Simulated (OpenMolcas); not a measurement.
**A workflow on C8H10O (3,5-Dimethylphenol)**

Wanted: the energy (HF/ANO-RCC-MB), then a single-point energy (CASSCF(10,10)/ANO-RCC-VDZ), then the energy (CASPT2(10,10)/ANO-RCC-VDZ) of C8H10O (3,5-Dimethylphenol). 

The results are computed with OpenMolcas 26.06.

**1. Starting point**

The species is C8H10O (19 atoms), meant as a singlet with charge 0. As SMILES, `Cc1cc(C)cc(O)c1`. The shape is that of a GFN2-xTB optimisation. This is one conformer, not always the lowest.

Some bond lengths: C1–C2 1.499 Å, C2–C3 1.387 Å, C3–C4 1.389 Å, C4–C5 1.499 Å, C4–C6 1.385 Å, C6–C7 1.389 Å, C7–O8 1.364 Å, C2–C9 1.388 Å, C7–C9 1.388 Å, C1–H10 1.088 Å, C1–H11 1.091 Å, C1–H12 1.087 Å, C3–H13 1.081 Å, C5–H14 1.087 Å, C5–H15 1.091 Å, C5–H16 1.087 Å. Some angles: C1–C2–C3 120.7°, C1–C2–C9 120.3°, C3–C2–C9 119.0°, C2–C3–C4 121.2°, C3–C4–C5 120.5°, C3–C4–C6 119.2°, C5–C4–C6 120.3°, C4–C6–C7 120.3°, C6–C7–O8 118.2°, C6–C7–C9 120.0°.

**2. A single-point energy at HF/ANO-RCC-MB (DKH2) (run 1)**

Contents of input.xyz:

```xyz
19

C      2.240930    -1.296400    -0.742240
C      0.977050    -0.687500    -0.213240
C      0.406790     0.412000    -0.837210
C     -0.750640     1.000440    -0.343110
C     -1.367160     2.173080    -1.044220
C     -1.342980     0.475090     0.793440
C     -0.783000    -0.626080     1.429370
O     -1.401050    -1.107890     2.545390
C      0.374100    -1.203190     0.925610
H      2.293790    -2.355890    -0.502200
H      3.105740    -0.805360    -0.294760
H      2.306930    -1.175140    -1.820810
H      0.872000     0.818330    -1.723900
H     -0.608200     2.767230    -1.547780
H     -2.076150     1.824700    -1.795990
H     -1.904870     2.805400    -0.342180
H     -2.242270     0.906440     1.203510
H     -0.909250    -1.864750     2.885240
H      0.808230    -2.060510     1.425080
```

Contents of step1.input:

```
* C8H10O Hartree-Fock
&GATEWAY
Coord=input.xyz
Basis=ANO-RCC-MB
Group=NoSym
&SEWARD
&SCF
PrOrbitals=1 1
```

Run with:

```bash
$ export MOLCAS_MEM=1860
$ pymolcas step1.input > step1.log
```

What it wrote:

```text
--- Start Module: gateway ---
[...]
--- Stop Module: gateway /rc=_RC_ALL_IS_WELL_ ---
--- Start Module: seward ---
[...]
      Basis functions           55
--- Stop Module: seward /rc=_RC_ALL_IS_WELL_ ---
[...]
--- Start Module: scf ---
[...]
       Convergence after  11 Iterations
[...]
::    Total SCF energy                               -383.3763421752
[...]
      Total spin, S                                     0.0000000000
[...]
      Total electronic charge=   66.000000
      Total            charge=   -0.000000
[...]
      Dipole Moment (debye):
      Origin of the operator (angstrom)=   -0.1941   -0.1137    0.3097
                   X=  1.5107E+00               Y= -6.7017E-01               Z= -7.3429E-01           Total=  1.8085E+00
      Quadrupole Moment (debye*angstrom):
[...]
--- Stop Module: scf /rc=_RC_ALL_IS_WELL_ ---
[...]
```

Run time: 13 s. Hardware: 1 thread of Arm Neoverse V2, shared host; peak memory 0.41 GiB.

**3. The energy at CASSCF(10,10)/ANO-RCC-VDZ (DKH2, RICD fitting) (run 2)**

input.xyz is that of step 2.

Contents of step2.inp:

```
&GATEWAY
  Coord = input.xyz
  Basis = ANO-RCC-MB
  Group = NoSym

&SEWARD

&RASSCF
  FileOrb = $CurrDir/step1.ScfOrb
  Spin = 1
  Nactel = 10 0 0
  Inactive = 28
  Ras2 = 10
  OrbListing = Nothing
>>> COPY $Project.RunFile RUNFIL1
>>> COPY $Project.RasOrb INPORB

&GATEWAY
  Coord = input.xyz
  Basis = ANO-RCC-VDZ
  Group = NoSym
  RICD

&SEWARD
>>> COPY $Project.RunFile RUNFIL2

&EXPBAS

&RASSCF
  FileOrb = $Project.ExpOrb
  Spin = 1
  Nactel = 10 0 0
  Inactive = 28
  Ras2 = 10
  OrbListing = Nothing
  OrbAppear = Compact
```

Run with:

```bash
$ export MOLCAS_MEM=1860
$ pymolcas step2.inp > step2.log
```

What it wrote:

```text
--- Start Module: gateway ---
[...]
--- Stop Module: gateway /rc=_RC_ALL_IS_WELL_ ---
[...]
      Basis functions           55
[...]
      Number of active orbitals                 10
[...]
      Spin quantum number                      0.0
[...]
      Active orbitals                           10
[...]
      Number of CSFs                         19404
[...]
      Number of root(s) required                 1
[...]
      Convergence after 15 iterations
[...]
      printout of CI-coefficients larger than  0.05 for root  1
      energy=    -383.509728
      conf/sym  1111111111     Coeff  Weight
             1  2222200000   0.92548 0.85652
            29  2222002000  -0.15588 0.02430
            43  222udud000   0.11524 0.01328
            61  22u2d0ud00  -0.11111 0.01235
           102  2220220000  -0.13986 0.01956
           120  22ud2u0d00   0.10737 0.01153
[...]
      Natural orbitals and occupation numbers for root  1
      sym 1:   1.979873   1.985099   1.954831   1.892644   1.886298   0.107693   0.113626   0.044673   0.019280   0.015984
      ************************************************************************************************************************
      *                                                    Final results                                                     *
[...]
::    RASSCF root number  1 Total energy:   -383.50972753
[...]
      Basis functions          101
[...]
--- Start Module: expbas ---
[...]
--- Stop Module: expbas /rc=_RC_ALL_IS_WELL_ ---
--- Start Module: rasscf ---
[...]
      Convergence after 11 iterations
[...]
      Natural orbitals and occupation numbers for root  1
      sym 1:   1.978991   1.984273   1.959960   1.909323   1.903687   0.091587   0.097336   0.038156   0.019845   0.016842
      ************************************************************************************************************************
      *                                                    Final results                                                     *
[...]
::    RASSCF root number  1 Total energy:   -383.86228455
[...]
      Total electronic charge=   66.000000
      Total            charge=   -0.000000
[...]
      Dipole Moment (debye):
      Origin of the operator (angstrom)=   -0.1941   -0.1137    0.3097
                   X=  1.8420E+00               Y= -6.4858E-01               Z= -1.0785E+00           Total=  2.2308E+00
      Quadrupole Moment (debye*angstrom):
[...]
--- Stop Module: rasscf /rc=_RC_ALL_IS_WELL_ ---
[...]
```

Wall time 23 s (1 thread of Arm Neoverse V2, shared host); peak memory 0.41 GiB.

**4. A single-point energy at CASPT2(10,10)/ANO-RCC-VDZ (DKH2, RICD fitting, ipea shift 0.25 Eh, pt2 variant SS) (run 3)**

input.xyz is that of step 3.

Contents of step3.input:

```
>>> EXPORT MOLCAS_PRINT=2

&GATEWAY
 Coord
 input.xyz
 Basis
 ANO-RCC-VDZ
 Group
 NoSym
 RICD

&SEWARD

&RASSCF
 FileOrb
 $CurrDir/step2.RasOrb
 Spin
 1
 Nactel
 10 0 0
 Inactive
 28
 Ras2
 10
 OrbListing
 Nothing
 OrbAppear
 Compact

&CASPT2
 Imaginary
 0.2
```

Run with:

```bash
$ export MOLCAS_MEM=1860
$ pymolcas step3.input > step3.log
```

What it wrote:

```text
--- Start Module: gateway ---
[...]
--- Stop Module: gateway /rc=_RC_ALL_IS_WELL_ ---
[...]
      Basis functions          101
[...]
--- Start Module: rasscf ---
[...]
      Number of active orbitals                 10
[...]
      Spin quantum number                      0.0
[...]
      Active orbitals                           10
[...]
      Number of CSFs                         19404
[...]
      Number of root(s) required                 1
[...]
      Convergence after  6 iterations
[...]
      printout of CI-coefficients larger than  0.05 for root  1
      energy=    -383.862285
      conf/sym  1111111111     Coeff  Weight
             1  2222200000  -0.93483 0.87391
            29  2222002000   0.14436 0.02084
            43  222udud000  -0.10359 0.01073
            61  22u2d0ud00   0.10208 0.01042
           102  2220220000   0.12708 0.01615
           120  22ud2u0d00  -0.09978 0.00996
[...]
      Natural orbitals and occupation numbers for root  1
      sym 1:   1.978991   1.984274   1.959962   1.909327   1.903689   0.091583   0.097333   0.038154   0.019844   0.016842
      ************************************************************************************************************************
      *                                                    Final results                                                     *
[...]
::    RASSCF root number  1 Total energy:   -383.86228455
[...]
      Total electronic charge=   66.000000
      Total            charge=   -0.000000
[...]
      Dipole Moment (debye):
      Origin of the operator (angstrom)=   -0.1941   -0.1137    0.3097
                   X=  1.8420E+00               Y= -6.4860E-01               Z= -1.0785E+00           Total=  2.2309E+00
      Quadrupole Moment (debye*angstrom):
[...]
--- Stop Module: rasscf /rc=_RC_ALL_IS_WELL_ ---
[...]
--- Start Module: caspt2 ---
[...]
      E2 (Variational):          -0.6992294722
      Total energy:            -384.5615140201
[...]
      Reference weight:           0.79504
[...]
::    CASPT2 Root  1     Total energy:   -384.56151402
[...]
--- Stop Module: caspt2 /rc=_RC_ALL_IS_WELL_ ---
[...]
```

Run time: 17 s. Hardware: 1 thread of Arm Neoverse V2, shared host; peak memory 0.084 GiB.

**5. Summary of results**

| quantity | value |
| --- | --- |
| run 1, HF/ANO-RCC-MB: total energy | -383.37634 Eh |
| run 1, HF/ANO-RCC-MB: dipole moment | 1.81 D |
| run 1, HF/ANO-RCC-MB: HOMO energy | -9.92 eV |
| run 1, HF/ANO-RCC-MB: LUMO energy | 3.66 eV |
| run 1, HF/ANO-RCC-MB: HOMO–LUMO gap | 13.59 eV |
| run 2, CASSCF(10,10)/ANO-RCC-VDZ: total energy | -383.86228 Eh |
| run 2, CASSCF(10,10)/ANO-RCC-VDZ: dipole moment (CASSCF density) | 2.23 D |
| run 3, CASPT2(10,10)/ANO-RCC-VDZ: total energy | -384.56151 Eh |
| run 3, CASPT2(10,10)/ANO-RCC-VDZ: dipole moment (CASSCF density) | 2.23 D |
